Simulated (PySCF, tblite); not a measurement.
# C₅H₇N₃O, a solvent cluster: infrared bands, interaction energy, NMR shifts and electronic excitations, part 4 of 4

tblite 0.8.0 and PySCF 2.14.0. Atoms count from 0, parts from 1. The steps go on from the part before.

## 7. Counterpoise and decomposition: HF/6-31+G*

What the job is given:

```
{"job": {"kind": "inter", "xc": "HF", "basis": "6-31+G*", "scf": {"aux": "def2-universal-jkfit", "guess": "atom"}}, "charge": 0, "multiplicity": 1, "parts": [{"atoms": "0-3", "charge": 0, "multiplicity": 1}, {"atoms": "4-9", "charge": 0, "multiplicity": 1}, {"atoms": "10-15", "charge": 0, "multiplicity": 1}]}
N     -0.381983     0.195074    -1.282671
C      0.356989    -0.474068    -1.924031
O      1.056493    -0.992941    -2.691420
H     -0.799380     0.193429    -0.366418
C     -2.312713     0.169981     3.719312
C     -1.849776     0.157317     2.369746
N     -1.473572     0.142617     1.289253
H     -3.382370     0.382896     3.737134
H     -2.128198    -0.802213     4.175333
H     -1.784657     0.940575     4.279616
C     -7.905292     1.533864     4.027654
C     -6.521890     1.162958     4.025590
N     -5.417200     0.868757     4.025955
H     -8.438120     0.952648     4.779616
H     -7.995034     2.595118     4.258099
H     -8.335830     1.337697     3.046237
```

Method: HF/6-31+G* interaction energy, counterpoise and uncorrected, gas phase.

The log of the run:

```text
part 1, own basis, geometry of the cluster
final grid: 38784 points
cycle   1  E = -167.6869269447  dE =  9.432e-01  |g| = 6.132e-01  |ddm| = 2.157e+00
cycle   2  E = -167.7398691710  dE = -5.294e-02  |g| = 3.568e-01  |ddm| = 6.090e-01
cycle   3  E = -167.7628599451  dE = -2.299e-02  |g| = 5.752e-02  |ddm| = 2.460e-01
cycle   4  E = -167.7636432333  dE = -7.833e-04  |g| = 2.227e-02  |ddm| = 6.389e-02
cycle   5  E = -167.7637702659  dE = -1.270e-04  |g| = 6.134e-03  |ddm| = 2.329e-02
cycle   6  E = -167.7637860772  dE = -1.581e-05  |g| = 2.230e-03  |ddm| = 7.340e-03
cycle   7  E = -167.7637910169  dE = -4.940e-06  |g| = 9.562e-04  |ddm| = 5.134e-03
cycle   8  E = -167.7637922141  dE = -1.197e-06  |g| = 3.285e-04  |ddm| = 3.008e-03
cycle   9  E = -167.7637923636  dE = -1.495e-07  |g| = 8.539e-05  |ddm| = 1.210e-03
cycle  10  E = -167.7637923696  dE = -6.044e-09  |g| = 2.065e-05  |ddm| = 2.290e-04
cycle  11  E = -167.7637923699  dE = -2.416e-10  |g| = 3.156e-06  |ddm| = 4.891e-05
converged SCF energy = -167.7637923699

part 2, own basis, geometry of the cluster
final grid: 49528 points
cycle   1  E = -131.8255419722  dE =  9.310e-01  |g| = 5.837e-01  |ddm| = 2.599e+00
cycle   2  E = -131.8863549810  dE = -6.081e-02  |g| = 4.366e-01  |ddm| = 1.125e+00
cycle   3  E = -131.9266957868  dE = -4.034e-02  |g| = 7.337e-02  |ddm| = 3.891e-01
cycle   4  E = -131.9287168164  dE = -2.021e-03  |g| = 2.379e-02  |ddm| = 1.463e-01
cycle   5  E = -131.9289138142  dE = -1.970e-04  |g| = 4.659e-03  |ddm| = 5.428e-02
cycle   6  E = -131.9289241975  dE = -1.038e-05  |g| = 1.230e-03  |ddm| = 1.791e-02
cycle   7  E = -131.9289246555  dE = -4.580e-07  |g| = 2.127e-04  |ddm| = 3.117e-03
cycle   8  E = -131.9289246722  dE = -1.675e-08  |g| = 2.111e-05  |ddm| = 5.580e-04
cycle   9  E = -131.9289246725  dE = -2.646e-10  |g| = 3.531e-06  |ddm| = 5.956e-05
converged SCF energy = -131.9289246725

part 3, own basis, geometry of the cluster
final grid: 49528 points
cycle   1  E = -131.8260063285  dE =  9.243e-01  |g| = 5.838e-01  |ddm| = 2.591e+00
cycle   2  E = -131.8867138926  dE = -6.071e-02  |g| = 4.367e-01  |ddm| = 1.118e+00
cycle   3  E = -131.9270567941  dE = -4.034e-02  |g| = 7.304e-02  |ddm| = 3.884e-01
cycle   4  E = -131.9290683527  dE = -2.012e-03  |g| = 2.365e-02  |ddm| = 1.460e-01
cycle   5  E = -131.9292630649  dE = -1.947e-04  |g| = 4.645e-03  |ddm| = 5.379e-02
cycle   6  E = -131.9292733773  dE = -1.031e-05  |g| = 1.222e-03  |ddm| = 1.782e-02
cycle   7  E = -131.9292738299  dE = -4.526e-07  |g| = 2.104e-04  |ddm| = 3.097e-03
cycle   8  E = -131.9292738464  dE = -1.645e-08  |g| = 2.046e-05  |ddm| = 5.522e-04
cycle   9  E = -131.9292738466  dE = -2.605e-10  |g| = 2.753e-06  |ddm| = 5.952e-05
converged SCF energy = -131.9292738466

part 1, own basis, relaxed alone
final grid: 38784 points
cycle   1  E = -167.6873941214  dE =  9.609e-01  |g| = 6.145e-01  |ddm| = 2.159e+00
cycle   2  E = -167.7404371826  dE = -5.304e-02  |g| = 3.565e-01  |ddm| = 6.135e-01
cycle   3  E = -167.7634056780  dE = -2.297e-02  |g| = 5.615e-02  |ddm| = 2.455e-01
cycle   4  E = -167.7641726300  dE = -7.670e-04  |g| = 2.175e-02  |ddm| = 6.374e-02
cycle   5  E = -167.7642954905  dE = -1.229e-04  |g| = 6.205e-03  |ddm| = 2.305e-02
cycle   6  E = -167.7643124311  dE = -1.694e-05  |g| = 2.338e-03  |ddm| = 7.626e-03
cycle   7  E = -167.7643179674  dE = -5.536e-06  |g| = 9.866e-04  |ddm| = 5.483e-03
cycle   8  E = -167.7643192657  dE = -1.298e-06  |g| = 3.341e-04  |ddm| = 3.160e-03
cycle   9  E = -167.7643194181  dE = -1.524e-07  |g| = 8.564e-05  |ddm| = 1.228e-03
cycle  10  E = -167.7643194239  dE = -5.746e-09  |g| = 2.015e-05  |ddm| = 2.234e-04
cycle  11  E = -167.7643194241  dE = -2.200e-10  |g| = 3.073e-06  |ddm| = 4.630e-05
converged SCF energy = -167.7643194241

part 2, own basis, relaxed alone
final grid: 49528 points
cycle   1  E = -131.8263931813  dE =  9.181e-01  |g| = 5.836e-01  |ddm| = 2.584e+00
cycle   2  E = -131.8869575060  dE = -6.056e-02  |g| = 4.368e-01  |ddm| = 1.112e+00
cycle   3  E = -131.9273177108  dE = -4.036e-02  |g| = 7.280e-02  |ddm| = 3.878e-01
cycle   4  E = -131.9293231224  dE = -2.005e-03  |g| = 2.354e-02  |ddm| = 1.460e-01
cycle   5  E = -131.9295162626  dE = -1.931e-04  |g| = 4.640e-03  |ddm| = 5.343e-02
cycle   6  E = -131.9295265451  dE = -1.028e-05  |g| = 1.217e-03  |ddm| = 1.776e-02
cycle   7  E = -131.9295269951  dE = -4.500e-07  |g| = 2.091e-04  |ddm| = 3.085e-03
cycle   8  E = -131.9295270113  dE = -1.627e-08  |g| = 2.021e-05  |ddm| = 5.481e-04
cycle   9  E = -131.9295270116  dE = -2.572e-10  |g| = 2.601e-06  |ddm| = 5.932e-05
converged SCF energy = -131.9295270116

part 3, own basis, relaxed alone: E = -131.9295270116 (as before)

cluster
final grid: 14048 points
cycle   1  E = -431.3804385444  dE =  2.916e+00  |g| = 9.799e-01  |ddm| = 5.972e+00
cycle   2  E = -431.5456811004  dE = -1.652e-01  |g| = 6.350e-01  |ddm| = 1.816e+00
cycle   3  E = -431.6264263048  dE = -8.075e-02  |g| = 1.237e-01  |ddm| = 9.858e-01
cycle   4  E = -431.6313313765  dE = -4.905e-03  |g| = 4.935e-02  |ddm| = 3.596e-01
cycle   5  E = -431.6319692810  dE = -6.379e-04  |g| = 1.204e-02  |ddm| = 1.344e-01
cycle   6  E = -431.6320176270  dE = -4.835e-05  |g| = 4.741e-03  |ddm| = 2.590e-02
cycle   7  E = -431.6320275233  dE = -9.896e-06  |g| = 1.477e-03  |ddm| = 1.281e-02
cycle   8  E = -431.6320286753  dE = -1.152e-06  |g| = 7.852e-04  |ddm| = 3.334e-03
cycle   9  E = -431.6320291418  dE = -4.665e-07  |g| = 3.091e-04  |ddm| = 2.253e-03
cycle  10  E = -431.6320292720  dE = -1.301e-07  |g| = 9.806e-05  |ddm| = 1.576e-03
cycle  11  E = -431.6320292824  dE = -1.038e-08  |g| = 1.723e-05  |ddm| = 4.715e-04
cycle  12  E = -431.6320292826  dE = -1.888e-10  |g| = 7.022e-06  |ddm| = 6.005e-05
converged SCF energy = -431.6320292826

part 1 in the basis of the cluster
final grid: 14048 points
cycle   1  E = -167.7644426175  dE = -6.486e-04  |g| = 5.797e-03  |ddm| = 1.435e+00
cycle   2  E = -167.7644583199  dE = -1.570e-05  |g| = 1.040e-03  |ddm| = 1.799e-01
cycle   3  E = -167.7644590045  dE = -6.845e-07  |g| = 1.689e-04  |ddm| = 2.690e-02
cycle   4  E = -167.7644590129  dE = -8.477e-09  |g| = 9.278e-05  |ddm| = 8.101e-04
cycle   5  E = -167.7644590148  dE = -1.891e-09  |g| = 1.314e-05  |ddm| = 2.876e-04
cycle   6  E = -167.7644590149  dE = -4.886e-11  |g| = 5.616e-06  |ddm| = 4.086e-05
converged SCF energy = -167.7644590149

part 2 in the basis of the cluster
final grid: 14048 points
cycle   1  E = -131.9292800688  dE = -3.559e-04  |g| = 3.446e-03  |ddm| = 9.980e-01
cycle   2  E = -131.9292846468  dE = -4.578e-06  |g| = 5.026e-04  |ddm| = 1.362e-01
cycle   3  E = -131.9292847995  dE = -1.527e-07  |g| = 8.415e-05  |ddm| = 2.138e-02
cycle   4  E = -131.9292848029  dE = -3.459e-09  |g| = 5.463e-05  |ddm| = 1.031e-03
cycle   5  E = -131.9292848037  dE = -7.400e-10  |g| = 1.030e-05  |ddm| = 1.920e-04
converged SCF energy = -131.9292848037

part 3 in the basis of the cluster
final grid: 14048 points
cycle   1  E = -131.9294013091  dE = -1.258e-04  |g| = 1.832e-03  |ddm| = 6.069e-01
cycle   2  E = -131.9294024987  dE = -1.190e-06  |g| = 2.325e-04  |ddm| = 7.113e-02
cycle   3  E = -131.9294025236  dE = -2.492e-08  |g| = 2.961e-05  |ddm| = 1.108e-02
cycle   4  E = -131.9294025239  dE = -2.813e-10  |g| = 2.177e-05  |ddm| = 7.118e-04
converged SCF energy = -131.9294025239

Interaction energy (kcal/mol)
  counterpoise       -5.574
  uncorrected        -6.297
  dispersion part     0.000
  deformation         0.868
  binding            -4.707

Decomposition of the uncorrected value (kcal/mol)
  electrostatic     -20.266
  Pauli              22.878
  orbital            -8.909
  dispersion          0.000

Charge of each part in the cluster: -0.031 0.013 0.018
```

Wall time 6.8 s (1 thread of Arm Neoverse V1, shared host); peak memory 0.46 GiB.

In short: -5.57 kcal/mol with counterpoise, basis-set superposition error 0.72.

## 8. Side by side

Energies in kcal/mol, with wall time:

```
                  run  counterpoise  BSSE  electrostatic  Pauli  orbital  dispersion   time
PBE0-D3(BJ)/def2-SVPD        -11.20  2.82         -20.08  20.40   -13.00       -1.33   75 s
           HF/6-31+G*         -5.57  0.72         -20.27  22.88    -8.91           –  6.8 s
```

## 9. Outcome

The summary covers parts 1 to 4.

| quantity | value |
| --- | --- |
| binding energy (GFN2-xTB) | -10.47 kcal/mol |
| strongest single infrared mode (GFN2-xTB) | 3363 cm⁻¹ |
| interaction energy, counterpoise (PBE0-D3(BJ)/def2-SVPD) | -11.20 kcal/mol |
| superposition error | 2.82 kcal/mol |
| binding energy (with deformation) | -11.03 kcal/mol |
| ΔG of binding, 298 K, 1 atm (xTB thermal terms) | +7.8 kcal/mol |
| ¹³C shifts against TMS (PBE0/pcSseg-1) | 126.2, 122.5, 121.3, 0.3, -0.4 ppm |
| ¹H shifts against TMS (PBE0/pcSseg-1) | 6.15, 3.92, 2.09, 2.06, 2.03, 1.57, 1.57 ppm |
| ¹⁵N shifts against NH3 (PBE0/pcSseg-1) | 285.0, 269.6, 40.9 ppm |
| ¹⁷O shifts against H2O (PBE0/pcSseg-1) | 121.1 ppm |
| largest proton shift on binding | H3, +3.86 ppm |
| lowest singlet (CAM-B3LYP/def2-SVP) | 7.09 eV (175 nm), f = 0.003 |
| brightest single state of those computed | state 2, 7.97 eV, f = 0.011 |
| lowest triplet | 6.57 eV |
| range of the interaction energy over the runs of this table | -11.20 to -5.57 kcal/mol |

**Reading.** At its xTB geometry the search ends with the contact H3···N6 (hydrogen bond, 1.79 Å); 3 starts can't prove it the lowest minimum. Further contacts there: H7···N12 (weak hydrogen bond, 2.11 Å). At GFN2-xTB the lowest mode is imaginary (14i cm⁻¹), so the geometry is not a minimum there. Of the attraction, electrostatic 58 %, orbital 38 %, dispersion 4 %; Pauli repulsion takes back 20.40 kcal/mol. The terms sum to the uncorrected energy, so the orbital term holds the superposition error. The superposition error is 25 % of the corrected value, so this basis is small for the task. Pairs sum to -10.22 kcal/mol; the many-body rest, -0.97, is cooperative. With harmonic xTB thermal terms the free energy of binding in the gas phase is about +7.8 kcal/mol; soft modes make that rough, and the xTB geometry has an imaginary mode. The geometry is that of tight binding, not a minimum at this level, so the binding values are rough. A part with a negative deformation was relaxed at another level. On binding (GIAO PBE0/pcSseg-1 NMR shielding, non-relativistic, gas phase), H3 moves most among the protons, 3.86 ppm downfield. The basis of CAM-B3LYP/def2-SVP has no diffuse functions, so Rydberg states are missing and the high states are unreliable. The interaction energy runs from -11.20 (PBE0-D3(BJ)/def2-SVPD) to -5.57 kcal/mol (HF/6-31+G*). Some runs hold a dispersion term and some don't.
